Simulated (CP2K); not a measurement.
# AM1 run of GeH3O2 (SMILES [OH][GeH][OH])

What is the vertical ionisation energy of GeH3O2 at AM1? 

The results are computed with CP2K 2026.2.

## (1) The structure to begin with

GeH3O2: 6 atoms, total charge 0, spin state doublet. As SMILES, `[OH][GeH][OH]`. The shape comes from GFN2-xTB, which is rough for such elements, and wasn't checked as a minimum. This is one conformer, not always the lowest.

Bond lengths: O1–Ge2 1.802 Å, Ge2–O3 1.766 Å, O1–H4 0.953 Å, Ge2–H5 1.655 Å, O3–H6 0.955 Å. Angles: O1–Ge2–O3 98.8°, O1–Ge2–H5 104.8°, O3–Ge2–H5 99.9°, Ge2–O1–H4 119.3°, Ge2–O3–H6 114.7°.

## (2) A single-point energy at AM1

The input, mol.inp:

```
&GLOBAL
   PROJECT mol
   RUN_TYPE ENERGY
   PRINT_LEVEL MEDIUM
&END GLOBAL

&FORCE_EVAL
   METHOD QUICKSTEP
   &DFT
      MULTIPLICITY 2
      UKS T
      &QS
         METHOD AM1
         EPS_DEFAULT 1.0E-10
         &SE
            &COULOMB
               CUTOFF [angstrom] 50
               RC_RANGE [angstrom] 0
            &END COULOMB
            &EXCHANGE
               CUTOFF [angstrom] 50
               RC_RANGE [angstrom] 0
            &END EXCHANGE
         &END SE
      &END QS
      &POISSON
         PERIODIC NONE
         POISSON_SOLVER ANALYTIC
      &END POISSON
      &SCF
         SCF_GUESS ATOMIC
         EPS_SCF 1.0E-07
         MAX_SCF 30
         &OT
            MINIMIZER DIIS
            PRECONDITIONER FULL_SINGLE_INVERSE
         &END OT
         &OUTER_SCF
            EPS_SCF 1.0E-07
            MAX_SCF 5
         &END OUTER_SCF
      &END SCF
      &PRINT
         &MOMENTS
            PERIODIC F
            REFERENCE COM
            MAX_MOMENT 1
         &END MOMENTS
         &MO_CUBES
            NLUMO 3
            NHOMO -1
            WRITE_CUBE F
         &END MO_CUBES
         &HIRSHFELD OFF
         &END HIRSHFELD
      &END PRINT
   &END DFT
   &SUBSYS
      &CELL
         ABC 14.9 14.7 14.5
         PERIODIC NONE
      &END CELL
      &COORD
         O      6.642715     6.158200     6.697655
         Ge     8.131735     7.109460     6.343195
         O      8.892815     7.021020     7.933995
         H      6.007185     6.011430     6.002655
         H      7.635745     8.688570     6.353645
         H      8.561325     6.324250     8.497345
      &END COORD
   &END SUBSYS
&END FORCE_EVAL
```

Started as:

```
$ OMP_NUM_THREADS=1 cp2k.psmp -i mol.inp -o mol.out
```

The log of the run:

```text
CP2K| version string:                                       CP2K version 2026.2
[...]
 GLOBAL| Method name                                                        CP2K
[...]
 GLOBAL| Run type                                                         ENERGY
[...]
                             - Atoms:                                          6
[...]
                             - Spherical basis functions:                     15
[...]
 Number of electrons:                                                         10
[...]
     1 OT DIIS     0.80E-01    0.0     0.20734869       -25.0935757309 -2.51E+01
[...]
    14 OT DIIS     0.80E-01    0.0     0.00000009       -28.1272920420 -5.76E-13
  *** SCF run converged in    14 steps ***
  Core-core repulsion energy [eV]:                            848.13253482823393
  Core Hamiltonian energy [eV]:                             -1284.86665517071947
  Two-electron integral energy [eV]:                         -657.29684051550726
  Electronic energy [eV]:                                   -1613.51507542847298
  Total energy [eV]:                                         -765.38254060023905
  Atomic reference energy [eV]:                               760.92140312167635
  Heat of formation [kcal/mol]:                              -102.87628235994245
[...]
 SE_DIPOLE| Moment [Debye]          0.35311943       0.55274515       2.61633095
 SE_DIPOLE| Derivative [a.u.]       0.00000000       0.00000000       0.00000000
 *** WARNING in qs_scf_post_se.F:140 :: Printing of MO cube files not ***
 *** implemented for Semi-Empirical method.                           ***
 ENERGY| Total FORCE_EVAL ( QS ) energy [hartree]            -28.127292041996910
[...]
```

Run time: 1.9 s. Hardware: 1 thread of Arm Neoverse N1, shared host; peak memory 0.14 GiB.

## (3) The singlet cation, same level

The input, job.inp:

```
&GLOBAL
   PROJECT_NAME job
   RUN_TYPE ENERGY
   PRINT_LEVEL MEDIUM
&END
&FORCE_EVAL
   METHOD QS
   &DFT
      CHARGE 1
      # Quickstep
      &QS
         METHOD AM1
         EPS_DEFAULT 1.0E-10
         &SE
            &COULOMB
               CUTOFF [angstrom] 50
               RC_RANGE [angstrom] 0
            &END
            &EXCHANGE
               CUTOFF [angstrom] 50
               RC_RANGE [angstrom] 0
            &END
         &END
      &END
      &POISSON
         PERIODIC NONE
         POISSON_SOLVER ANALYTIC
      &END
      &SCF
         SCF_GUESS ATOMIC
         EPS_SCF 1.0E-07
         MAX_SCF 80
         ADDED_MOS 2
         &DIAGONALIZATION
            ALGORITHM STANDARD
         &END
         &MIXING
            METHOD DIRECT_P_MIXING
            ALPHA 0.4
         &END
      &END
      # extra output
      &PRINT
         &MOMENTS
            PERIODIC F
            REFERENCE COM
            MAX_MOMENT 1
         &END
         &MO ON
            ENERGIES T
            OCCUPATION_NUMBERS T
            NDIGITS 6
            &EACH
               QS_SCF 0
            &END
            ADD_LAST NUMERIC
         &END
         &HIRSHFELD OFF
         &END
      &END
   &END
   # structure
   &SUBSYS
      # box in angstrom
      &CELL
         ABC 14.9 14.7 14.5
         PERIODIC NONE
      &END
      &COORD
         O      6.642715     6.158200     6.697655
         Ge     8.131735     7.109460     6.343195
         O      8.892815     7.021020     7.933995
         H      6.007185     6.011430     6.002655
         H      7.635745     8.688570     6.353645
         H      8.561325     6.324250     8.497345
      &END
   &END
&END
```

Started as:

```
$ OMP_NUM_THREADS=1 cp2k.psmp -i job.inp > job.out 2>&1
```

The log of the run:

```text
CP2K| version string:                                       CP2K version 2026.2
[...]
 GLOBAL| Method name                                                        CP2K
[...]
 GLOBAL| Run type                                                         ENERGY
[...]
                             - Atoms:                                          6
[...]
                             - Spherical basis functions:                     15
[...]
 Number of electrons:                                                         18
[...]
     1 P_Mix/Diag. 0.40E+00    0.0     0.83526977       -23.8914577920 -2.39E+01
[...]
    20 DIIS/Diag.  0.65E-07    0.0     0.00000009       -27.8082313892 -9.95E-14
  *** SCF run converged in    20 steps ***
  Core-core repulsion energy [eV]:                            848.13253482823393
  Core Hamiltonian energy [eV]:                             -1258.28707151529034
  Two-electron integral energy [eV]:                         -693.09184403254039
  Electronic energy [eV]:                                   -1604.83299353156053
  Total energy [eV]:                                         -756.70045870332672
  Atomic reference energy [eV]:                               760.92140312167635
  Heat of formation [kcal/mol]:                                97.33729836715519
[...]
 SE_DIPOLE| Moment [Debye]         -0.25494000       0.10778313       4.11000127
 SE_DIPOLE| Derivative [a.u.]       0.00000000       0.00000000       0.00000000
 ENERGY| Total FORCE_EVAL ( QS ) energy [hartree]            -27.808231389195139
[...]
```

Wall time 0.44 s (1 thread of Arm Neoverse N1, shared host); peak memory 0.13 GiB.

## (4) Outcome

Level: AM1.

| quantity | value |
| --- | --- |
| doublet GeH3O2: total energy | -28.12729 Eh |
| doublet GeH3O2: dipole moment | 2.70 D |
| doublet GeH3O2: heat of formation | -102.9 kcal/mol |
| singlet cation: total energy | -27.80823 Eh |
| singlet cation: HOMO energy | -17.96 eV |
| singlet cation: LUMO energy | -8.41 eV |
| singlet cation: HOMO–LUMO gap | 9.55 eV |
| singlet cation: heat of formation | 97.3 kcal/mol |
| vertical ionisation energy (to the singlet cation) | 8.682 eV |

The vertical ionisation energy comes to 8.68 eV (838 kJ/mol). Only the singlet of the ionised species was computed; a triplet could lie lower. Mulliken charges (doublet GeH3O2) run from -0.62 on O1 to +0.91 on Ge2. Mulliken charges (singlet cation) run from -0.58 on O1 to +1.44 on Ge2.
